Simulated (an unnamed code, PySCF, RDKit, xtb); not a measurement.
# C2HGeO−: from the formula to a structure, part 2 of 2

Task: start from the formula C2HGeO− (charge -1), draw up candidate structures, narrow them down in stages, and characterise the one that lies lowest at 400 K.

xtb, the unnamed code and PySCF; isolated molecules. The steps go on from the part before.

### 11 c581a at MP2/def2-TZVPPD

File input.yaml:

```yaml
crystal:
  periodic: [false, false, false]
  atoms:
    - symbol: C
      position_ang: [1.112141, 2.466509, 1.600503]
    - symbol: C
      position_ang: [1.022315, 2.251134, 0.345384]
    - symbol: Ge
      position_ang: [1.178724, 2.706326, -1.431315]
    - symbol: O
      position_ang: [1.170832, 2.599648, 2.795325]
    - symbol: H
      position_ang: [0.653444, 1.311764, -2.094364]
basis:
  gaussian:
    orbitals: def2-TZVPPD.json
correlation:
  method: mp2
  frozen_orbitals: {O: 1, Ge: 9, H: 0, C: 1}
total_charge: -1
```

The basis set def2-TZVPPD is read from a file made from the Basis Set Exchange's data (not shown).

On the command line:

```bash
$ dft run input.yaml --threads 2 --pin off --max-ram 4350MiB --events-out events.jsonl --progress --plain --runs-dir runs
```

What it wrote:

```text
Warning: RAYON_NUM_THREADS=2 ignored (pool sized by the plan → 2); use --threads N
Functional definition: HF
  name "HF"
  exchange = exact_x
  correlation = 0
1142 factors; integrals over basis functions are off by at most 9.3e-4 eV
mean field evaluation 1: about -60585.8415 eV, gradient 2.6e1 eV
mean field evaluation 2: about -60585.9772 eV, gradient 2.6e1 eV
mean field evaluation 4: about -60587.8424 eV, gradient 3.7e0 eV
mean field evaluation 8: about -60587.9041 eV, gradient 4.4e-1 eV
mean field evaluation 16: about -60587.9054 eV, gradient 2.7e-6 eV
mean field -60587.90535142 eV, -2226.5644537075 hartree, gradient 2.7e-6 eV, S^2 0.000000; 0 other end points of the search recorded, 0 dependent functions left out
12 core orbitals not correlated: weight in the atoms' cores, before any rotation towards them, 1.000 or more for the frozen orbitals, at most 0.000 for the correlated occupied ones
reference -60587.90535142 eV, -2226.5644537075 hartree; 15, 15 occupied and 158, 158 virtual orbitals, 1142 factors
second order -21.35089966 eV of doubles, -0.00000000 eV of singles
Total energy: -60609.25625108 eV, -2227.3490847979 hartree
```

It took 4.5 s on 2 threads of Arm Neoverse V1, shared host.

### 12 c956 at CCSD(T)/def2-SVPD

File input.yaml:

```yaml
crystal:
  periodic: [false, false, false]
  atoms:
    - {symbol: C, position_ang: [-0.330368, 0.035632, -0.459646]}
    - {symbol: C, position_ang: [0.492173, 0.332497, 0.611389]}
    - {symbol: Ge, position_ang: [-0.229441, 1.921674, -0.417547]}
    - {symbol: O, position_ang: [1.162786, -0.166549, 1.520302]}
    - {symbol: H, position_ang: [-0.709920, -0.892674, -0.915708]}
basis:
  gaussian:
    orbitals: def2-SVPD
total_charge: -1
correlation:
  method: ccsd_t
  frozen_orbitals: {O: 1, Ge: 9, H: 0, C: 1}
```

On the command line:

```bash
$ dft run input.yaml --threads 2 --pin off --max-ram 4350MiB --events-out events.jsonl --progress --plain --runs-dir runs
```

What it wrote, cut to the lines that bear on the results:

```text
Warning: RAYON_NUM_THREADS=2 ignored (pool sized by the plan → 2); use --threads N
Functional definition: HF
  name "HF"
[...]
1073 factors; integrals over basis functions are off by at most 7.8e-4 eV
[...]
mean field -60575.59663748 eV, -2226.1121168134 hartree, gradient 1.8e-6 eV, S^2 0.000000; 0 other end points of the search recorded, 0 dependent functions left out
12 core orbitals not correlated: weight in the atoms' cores, before any rotation towards them, 1.000 or more for the frozen orbitals, at most 0.000 for the correlated occupied ones
reference -60575.59663748 eV, -2226.1121168134 hartree; 15, 15 occupied and 82, 82 virtual orbitals, 1073 factors
second order -18.94039646 eV of doubles, -0.00000000 eV of singles
cycle   1  -18.06422508 eV  change    8.8e-1 eV  update   1.5e-1
[...]
cycle  12  -18.86964788 eV  change   -3.6e-6 eV  update   1.4e-5
perturbative correction -0.94092935 eV, -0.0345785157 hartree
Total energy: -60595.40721471 eV, -2226.8401420983 hartree
```

Run time: 11 s. Hardware: 2 threads of Arm Neoverse V1, shared host; peak memory 0.51 GiB.

For c970a the log finds that unrestricted Hartree-Fock orbitals lie lower, a sign to watch the closed-shell reference there.

### 13 The ranking

Energies in kcal/mol from c581a; G adds the thermal terms to the CCSD(T)/def2-SVPD + MP2/def2-TZVPPD - MP2/def2-SVPD energy. The columns left of the relaxed level are at the tight-binding geometries.

```csv
label,SMILES,spin,GFN2-xTB,HF/STO-3G,r2SCAN-D4/def2-SVPD,PBE0-D3(BJ)/def2-SVPD,HF/def2-SVPD,MP2/def2-SVPD,CCSD(T)/def2-SVPD + MP2/def2-TZVPPD - MP2/def2-SVPD,G,share at equilibrium,T1
c581a,O=C=[C]=[GeH-],singlet,0.0,0.0,0.0,0.0,0.0,0.0,0.0,0.0,99.9 %,0.019
c956,[O][C]1[CH][Ge]1 ‡,singlet,22.4,-27.1,-4.0,0.7,10.0,1.0,2.2,5.5,0.1 %,0.018
c970a,O=C[C]#[Ge-],singlet,30.2,-8.2,-1.0,6.4,10.7,0.7,3.5,6.4,< 0.1 %,0.022
```

‡ marks the bonded skeleton alone, with all bonds drawn single: no Lewis structure was assigned that passes a check against the bond lengths.

Lowest found: c581a, `O=C=[C]=[GeH-]`, a singlet of point group Cs. Bond lengths: C1–C2 1.277 Å, C2–Ge3 1.841 Å, C1–O4 1.204 Å, Ge3–H5 1.631 Å. Angles: C1–C2–Ge3 154.3°, C2–C1–O4 176.4°, C2–Ge3–H5 98.8°.

```xyz
5

C     1.1121    2.4665    1.6005
C     1.0223    2.2511    0.3454
Ge    1.1787    2.7063   -1.4313
O     1.1708    2.5996    2.7953
H     0.6534    1.3118   -2.0944
```

### 14 Density, orbitals and dipole (PBE0/def2-TZVPD)

File input.yaml:

```yaml
basis:
  gaussian:
    orbitals: def2-TZVPD
crystal:
  periodic: [false, false, false]
  atoms:
    - {symbol: C, position_ang: [1.112141, 2.466509, 1.600503]}
    - {symbol: C, position_ang: [1.022315, 2.251134, 0.345384]}
    - {symbol: Ge, position_ang: [1.178724, 2.706326, -1.431315]}
    - {symbol: O, position_ang: [1.170832, 2.599648, 2.795325]}
    - {symbol: H, position_ang: [0.653444, 1.311764, -2.094364]}
total_charge: -1
magnetization:
  spin_polarized: false
  initial_magnetization: 0
hamiltonian:
  xc: {name: PBE0}
output: {forces: true, orbitals: {seedname: orbitals}}
```

On the command line:

```bash
$ dft run input.yaml --threads 2 --pin off --max-ram 4350MiB --events-out events.jsonl --progress --plain --runs-dir runs
```

What it wrote, cut to the lines that bear on the results:

```text
Warning: RAYON_NUM_THREADS=2 ignored (pool sized by the plan → 2); use --threads N
Functional definition: PBE0
  name "PBE0"
[...]
1009 factors; their error is unknown
[...]
mean field -60644.68277611 eV, -2228.6509855796 hartree, gradient 3.0e-5 eV, S^2 0.000000; 0 other end points of the search recorded, 0 dependent functions left out
[...]
reference -60644.68281317 eV, -2228.6509869415 hartree; 27, 27 occupied and 150, 150 virtual orbitals, 1009 factors
Total energy: -60644.68281317 eV, -2228.6509869415 hartree
Atom 0 at     1.112141     2.466509     1.600503 Å, force    -0.011331    -0.024950    -0.267984 eV/Å
Atom 1 at     1.022315     2.251134     0.345384 Å, force     0.034632     0.081586     0.555645 eV/Å
Atom 2 at     1.178724     2.706326    -1.431315 Å, force     0.002763     0.005540     0.092257 eV/Å
Atom 3 at     1.170832     2.599648     2.795325 Å, force    -0.021601    -0.050403    -0.370439 eV/Å
Atom 4 at     0.653444     1.311764    -2.094364 Å, force    -0.004464    -0.011773    -0.009479 eV/Å
Dipole moment:     0.048127     0.140937    -0.589839 e Å
```

Wall time 4.2 s (2 threads of Arm Neoverse V1, shared host).

### 15 Frequencies after a tight-binding relaxation (GFN2-xTB)

File start.xyz:

```xyz
5
c581a
C      1.112141     2.466509     1.600503
C      1.022315     2.251134     0.345384
Ge     1.178724     2.706326    -1.431315
O      1.170832     2.599648     2.795325
H      0.653444     1.311764    -2.094364
```

On the command line:

```bash
$ xtb start.xyz --gfn 2 --ohess tight --chrg -1
```

What it wrote, cut to the lines that bear on the results:

```text
* xtb version 6.7.1
[...]
          :  # basis functions                  23          :
[...]
          :  # electrons                        20          :
[...]
          :  Hamiltonian                  GFN2-xTB          :
[...]
          :  net charge                         -1          :
          :  unpaired electrons                  0          :
[...]
   *** convergence criteria satisfied after 15 iterations ***
[...]
   *** GEOMETRY OPTIMIZATION CONVERGED AFTER 16 ITERATIONS ***
[...]
   *** convergence criteria satisfied after 3 iterations ***
[...]
         ::                     SUMMARY                     ::
         :::::::::::::::::::::::::::::::::::::::::::::::::::::
         :: total energy             -10.933032793062 Eh    ::
         :: gradient norm              0.000069731756 Eh/a0 ::
         :: HOMO-LUMO gap              2.255583155514 eV    ::
         ::.................................................::
         :: SCC energy               -11.067992442550 Eh    ::
         :: -> isotropic ES            0.147829795997 Eh    ::
         :: -> anisotropic ES          0.013118365749 Eh    ::
         :: -> anisotropic XC          0.001873639388 Eh    ::
         :: -> dispersion             -0.005776057806 Eh    ::
         :: repulsion energy           0.134959649487 Eh    ::
         :: add. restraining           0.000000000000 Eh    ::
         :: total charge              -1.000000000000 e     ::
         :::::::::::::::::::::::::::::::::::::::::::::::::::::
[...]
        10        2.0000           -0.1363642              -3.7107 (HOMO)
        11                         -0.0534733              -1.4551 (LUMO)
[...]
     #   Z          covCN         q      C6AA      α(0)
     1   6          1.842     0.142    27.694     8.501
     2   6          1.881    -0.314    40.875    10.326
     3  32          1.254     0.140   278.566    35.545
     4   8          0.856    -0.521    24.263     6.604
     5   1          0.348    -0.446   164.552    23.101
[...]
          | TOTAL ENERGY              -10.933032793051 Eh   |
          | TOTAL ENTHALPY            -10.910999255889 Eh   |
          | TOTAL FREE ENERGY         -10.946407014649 Eh   |
          | GRADIENT NORM               0.000070120898 Eh/α |
[...]
```

### 16 Electronic excitations (TD-PBE0/def2-SVPD)

An in-house driver calls PySCF's response routines at TD-PBE0/def2-SVPD; it has no typed input.

What it wrote:

```text
coarse grid: 25432 points
cycle   1  E = -2228.0862758709  dE = -1.594e-01  |g| = 7.671e-01  |ddm| = 3.550e+00
cycle   2  E = -2227.3767908154  dE =  7.095e-01  |g| = 1.730e+00  |ddm| = 3.796e+00
cycle   3  E = -2228.1844367789  dE = -8.076e-01  |g| = 3.489e-01  |ddm| = 2.786e+00
cycle   4  E = -2228.2177361609  dE = -3.330e-02  |g| = 1.649e-01  |ddm| = 1.265e+00
cycle   5  E = -2228.2237517484  dE = -6.016e-03  |g| = 4.900e-02  |ddm| = 3.269e-01
cycle   6  E = -2228.2245321781  dE = -7.804e-04  |g| = 2.724e-02  |ddm| = 1.643e-01
cycle   7  E = -2228.2246970529  dE = -1.649e-04  |g| = 5.620e-03  |ddm| = 3.799e-02
cycle   8  E = -2228.2247055207  dE = -8.468e-06  |g| = 1.099e-03  |ddm| = 1.628e-02
final grid: 52040 points
cycle   9  E = -2228.2247184795  dE =  4.816e-07  |g| = 1.753e-03  |ddm| = 5.864e-03
cycle  10  E = -2228.2247153560  dE =  3.123e-06  |g| = 3.713e-03  |ddm| = 9.534e-03
cycle  11  E = -2228.2247192532  dE = -3.897e-06  |g| = 5.618e-04  |ddm| = 7.436e-03
cycle  12  E = -2228.2247193108  dE = -5.763e-08  |g| = 9.794e-05  |ddm| = 1.011e-03
cycle  13  E = -2228.2247193136  dE = -2.795e-09  |g| = 1.689e-05  |ddm| = 1.883e-04
cycle  14  E = -2228.2247193137  dE = -9.823e-11  |g| = 9.513e-06  |ddm| = 5.589e-05
converged SCF energy = -2228.2247193137

Static polarisability (au): isotropic 84.946, principal 55.559 67.845 131.435

Singlet excitations
state   eV       nm        f      main configurations
  1   1.7702    700.4   0.00319   H->L 0.99
  2   3.7154    333.7   0.01450   H-2->L 0.98
  3   3.7997    326.3   0.11826   H-1->L 0.88
  4   3.9883    310.9   0.03854   H->L+1 0.98
  5   4.6346    267.5   0.09817   H->L+2 0.92
  6   5.1166    242.3   0.04557   H-1->L+1 0.95
  7   5.3217    233.0   0.17641   H->L+3 0.89
  8   5.6411    219.8   0.01016   H-3->L 0.94

Triplet excitations (Tamm-Dancoff, eV): 1.2771 2.2068 3.0310
```

The roots found:

```csv
excited state,energy (eV),strength
1,1.770,0.0032
2,3.715,0.0145
3,3.800,0.1183
4,3.988,0.0385
5,4.635,0.0982
6,5.117,0.0456
7,5.322,0.1764
8,5.641,0.0102
```

### 17 NMR shieldings (GIAO PBE0/pcSseg-1)

An in-house driver calls PySCF's response routines at GIAO PBE0/pcSseg-1; it has no typed input.

What it wrote:

```text
coarse grid: 25432 points
cycle   1  E = -2228.1902098549  dE = -2.041e-01  |g| = 1.080e+00  |ddm| = 2.545e+00
cycle   2  E = -2227.4136980091  dE =  7.765e-01  |g| = 1.938e+00  |ddm| = 2.576e+00
cycle   3  E = -2228.2640635654  dE = -8.504e-01  |g| = 5.495e-01  |ddm| = 2.335e+00
cycle   4  E = -2228.3429316480  dE = -7.887e-02  |g| = 2.184e-01  |ddm| = 6.443e-01
cycle   5  E = -2228.3524669061  dE = -9.535e-03  |g| = 9.032e-02  |ddm| = 2.485e-01
cycle   6  E = -2228.3545476119  dE = -2.081e-03  |g| = 3.576e-02  |ddm| = 1.056e-01
cycle   7  E = -2228.3547971271  dE = -2.495e-04  |g| = 1.280e-02  |ddm| = 3.672e-02
cycle   8  E = -2228.3548443803  dE = -4.725e-05  |g| = 1.921e-03  |ddm| = 1.453e-02
cycle   9  E = -2228.3548454117  dE = -1.031e-06  |g| = 3.676e-04  |ddm| = 2.925e-03
final grid: 52040 points
cycle  10  E = -2228.3548568628  dE =  2.383e-08  |g| = 5.513e-04  |ddm| = 1.115e-03
cycle  11  E = -2228.3548566617  dE =  2.011e-07  |g| = 1.048e-03  |ddm| = 1.563e-03
cycle  12  E = -2228.3548569247  dE = -2.630e-07  |g| = 1.677e-04  |ddm| = 1.084e-03
cycle  13  E = -2228.3548569303  dE = -5.653e-09  |g| = 3.119e-05  |ddm| = 1.518e-04
cycle  14  E = -2228.3548569305  dE = -2.074e-10  |g| = 1.039e-05  |ddm| = 3.593e-05
converged SCF energy = -2228.3548569305

GIAO shielding tensors (ppm)
atom      isotropic    diamagn.    paramagn.     s11        s22        s33       span
  0 C      -56.625     257.862    -314.487    -92.964    -57.838    -19.072     73.892
  1 C       25.357     258.900    -233.542   -111.899     35.021    152.950    264.849
  2 Ge     353.551    2753.978   -2400.428  -1555.578   1018.149   1598.080   3153.658
  3 O     -128.141     405.816    -533.957   -583.695     46.959    152.312    736.007
  4 H       20.647      29.689      -9.042     11.959     20.812     29.170     17.211
```

Isotropic shieldings, averaged over atoms that the bond graph makes equivalent (absolute, not shifts):

```csv
atoms,shielding (ppm)
C1,-56.6
C2,25.4
Ge3,353.6
O4,-128.1
H5,20.65
```

### 18 One electron fewer at the same geometry (PBE0/def2-TZVPD)

File input.yaml:

```yaml
crystal:
  periodic: [false, false, false]
  atoms:
    - symbol: C
      position_ang: [1.112141, 2.466509, 1.600503]
    - symbol: C
      position_ang: [1.022315, 2.251134, 0.345384]
    - symbol: Ge
      position_ang: [1.178724, 2.706326, -1.431315]
    - symbol: O
      position_ang: [1.170832, 2.599648, 2.795325]
    - symbol: H
      position_ang: [0.653444, 1.311764, -2.094364]
basis:
  gaussian: {orbitals: def2-TZVPD}
magnetization: {spin_polarized: true, initial_magnetization: 1}
hamiltonian: {xc: {name: PBE0}}
```

On the command line:

```bash
$ dft run input.yaml --threads 2 --pin off --max-ram 4350MiB --events-out events.jsonl --progress --plain --runs-dir runs
```

What it wrote:

```text
Warning: RAYON_NUM_THREADS=2 ignored (pool sized by the plan → 2); use --threads N
Functional definition: PBE0
  name "PBE0"
  parameter a = 0.25
  parameter kappa = 0.804
  parameter beta = 0.06672455060314922
  exchange = (1 - a)*pbe_x(kappa = kappa, mu = beta*pi^2/3) + a*exact_x
  correlation = pbe_c(beta = beta)
1009 factors; their error is unknown
mean field evaluation 1: about -60631.0121 eV, gradient 4.5e1 eV
mean field evaluation 2: about -60554.6339 eV, gradient 1.1e2 eV
mean field evaluation 4: about -60639.8000 eV, gradient 2.1e1 eV
mean field evaluation 8: about -60641.9253 eV, gradient 6.6e-1 eV
mean field evaluation 16: about -60642.1830 eV, gradient 4.0e-3 eV
mean field evaluation 32: about -60642.1758 eV, gradient 6.0e-1 eV
mean field -60642.18296536 eV, -2228.5591192292 hartree, gradient 2.2e-5 eV, S^2 0.760563; 1 other end points of the search recorded, 0 dependent functions left out
reference -60642.18299965 eV, -2228.5591204891 hartree; 27, 26 occupied and 150, 151 virtual orbitals, 1009 factors
Total energy: -60642.18299965 eV, -2228.5591204891 hartree
```

Wall time 8.4 s (2 threads of Arm Neoverse V1, shared host); peak memory 0.49 GiB.

Difference from the parent: 2.50 eV.

### 19 The triplet at the same geometry (PBE0/def2-TZVPD)

File input.yaml:

```yaml
crystal:
  periodic: [false, false, false]
  atoms:
    - {symbol: C, position_ang: [1.112141, 2.466509, 1.600503]}
    - {symbol: C, position_ang: [1.022315, 2.251134, 0.345384]}
    - {symbol: Ge, position_ang: [1.178724, 2.706326, -1.431315]}
    - {symbol: O, position_ang: [1.170832, 2.599648, 2.795325]}
    - {symbol: H, position_ang: [0.653444, 1.311764, -2.094364]}
basis:
  gaussian: {orbitals: def2-TZVPD}
total_charge: -1
magnetization: {spin_polarized: true, initial_magnetization: 2}
hamiltonian: {xc: {name: PBE0}}
```

On the command line:

```bash
$ dft run input.yaml --threads 2 --pin off --max-ram 4350MiB --events-out events.jsonl --progress --plain --runs-dir runs
```

What it wrote:

```text
Warning: RAYON_NUM_THREADS=2 ignored (pool sized by the plan → 2); use --threads N
Functional definition: PBE0
  name "PBE0"
  parameter a = 0.25
  parameter kappa = 0.804
  parameter beta = 0.06672455060314922
  exchange = (1 - a)*pbe_x(kappa = kappa, mu = beta*pi^2/3) + a*exact_x
  correlation = pbe_c(beta = beta)
1009 factors; their error is unknown
mean field evaluation 1: about -60640.5631 eV, gradient 2.4e1 eV
mean field evaluation 2: about -60633.6389 eV, gradient 4.5e1 eV
mean field evaluation 4: about -60643.1335 eV, gradient 3.9e0 eV
mean field evaluation 8: about -60643.2023 eV, gradient 1.7e-1 eV
mean field evaluation 16: about -60643.4514 eV, gradient 9.0e-4 eV
mean field -60643.45139666 eV, -2228.6057332196 hartree, gradient 3.9e-5 eV, S^2 2.014192; 1 other end points of the search recorded, 0 dependent functions left out
reference -60643.45143558 eV, -2228.6057346499 hartree; 28, 26 occupied and 149, 151 virtual orbitals, 1009 factors
Total energy: -60643.45143558 eV, -2228.6057346499 hartree
```

It took 7.2 s on 2 threads of Arm Neoverse V1, shared host.

It lies 1.23 eV above the singlet.

### 20 Stability of the closed-shell solution (PBE0/def2-SVP)

File run.py:

```python
# O=C=[C]=[GeH-]
from pyscf import gto, dft

system = gto.M(
    atom=[
    ('C', (1.112141, 2.466509, 1.600503)),
    ('C', (1.022315, 2.251134, 0.345384)),
    ('Ge', (1.178724, 2.706326, -1.431315)),
    ('O', (1.170832, 2.599648, 2.795325)),
    ('H', (0.653444, 1.311764, -2.094364)),
],
    spin=0,
    max_memory=3100,
    basis='def2-svp',
    verbose=3,
    charge=-1,
)

myscf = dft.RKS(system)
myscf.xc = 'pbe0'
myscf = myscf.density_fit(auxbasis='def2-universal-jkfit')
myscf.grids.level = 3
myscf.max_cycle = 100
myscf.kernel()
if not myscf.converged:
    myscf = myscf.newton().run(myscf.mo_coeff, myscf.mo_occ)

etot = myscf.e_tot
print(f'total energy: {etot:.8f} hartree')
mo_i, mo_e, stable_i, stable_e = myscf.stability(internal=True, external=True, return_status=True)
print('stable: internal', stable_i, 'external', stable_e)
```

On the command line:

```bash
$ OMP_NUM_THREADS=2 python run.py
```

What it wrote:

```text
converged SCF energy = -2228.20871339045
total energy: -2228.20871339 hartree
<class 'pyscf.df.df_jk.DFRKS'> wavefunction is stable in the internal stability analysis
<class 'pyscf.df.df_jk.DFRKS'> wavefunction is stable in the real -> complex stability analysis
<class 'pyscf.df.df_jk.DFRKS'> wavefunction is stable in the RHF/RKS -> UHF/UKS stability analysis
stable: internal True external True
```

### 21 Summary of results

What follows sums up all 2 parts.

| quantity | value |
| --- | --- |
| lowest structure found | O=C=[C]=[GeH-], singlet, Cs |
| next finalist | [O][C]1[CH][Ge]1 ‡, singlet, 5.5 kcal/mol higher in G |
| share at equilibrium, among the finalists | 99.9 % |
| funnel | 53 starts, 31 minima at GFN2-xTB, 10 screening runs, 1 rescued, 5 relaxed, 3 ranked |
| harmonic wavenumbers, lowest and highest (PBE0-D3(BJ)/def2-SVPD) | 86 and 2173 cm⁻¹ |
| rotational constants, same geometry | 4.039, 0.05652, 0.05574 cm⁻¹ |
| HOMO energy (PBE0/def2-TZVPD) | -0.64 eV |
| LUMO energy (PBE0/def2-TZVPD) | 2.50 eV |
| HOMO–LUMO gap (to an unbound level, set by the basis) (PBE0/def2-TZVPD) | 3.14 eV |
| lowest excitation (TD-PBE0/def2-SVPD) | 1.77 eV (f = 0.003) |
| strongest of the states computed, same level | 5.32 eV (f = 0.176) |
| lowest triplet excitation, same level, Tamm-Dancoff | 1.28 eV |
| vertical detachment energy | 2.50 eV |
| vertical triplet less singlet | +1.23 eV |

What this shows: The search ends on `O=C=[C]=[GeH-]`. The margin of 5.5 kcal/mol over the next finalist is beyond the usual error of the last level; it says nothing of structures that weren't ranked. PBE0-D3(BJ)/def2-SVPD, HF/def2-SVPD and MP2/def2-SVPD already put its bonding pattern lowest among the structures in one piece; GFN2-xTB favours the singlet C#[C][Ge-]=[O] (c831a, not a finalist); HF/STO-3G and r2SCAN-D4/def2-SVPD favour the singlet [O][C]1[CH][Ge]1 ‡. A large T1 diagnostic among the finalists warns that one reference determinant may not suffice. It concerns: the finalist O=C[C]#[Ge-] (singlet). In an anion, excitations above the detachment energy lie in the continuum and hang on the basis, so they needn't be bound states. The search is not exhaustive (a finite list of starts, one conformer a finalist), so a lower isomer can't be ruled out.

‡ marks the bonded skeleton alone, with all bonds drawn single: no Lewis structure was assigned that passes a check against the bond lengths.
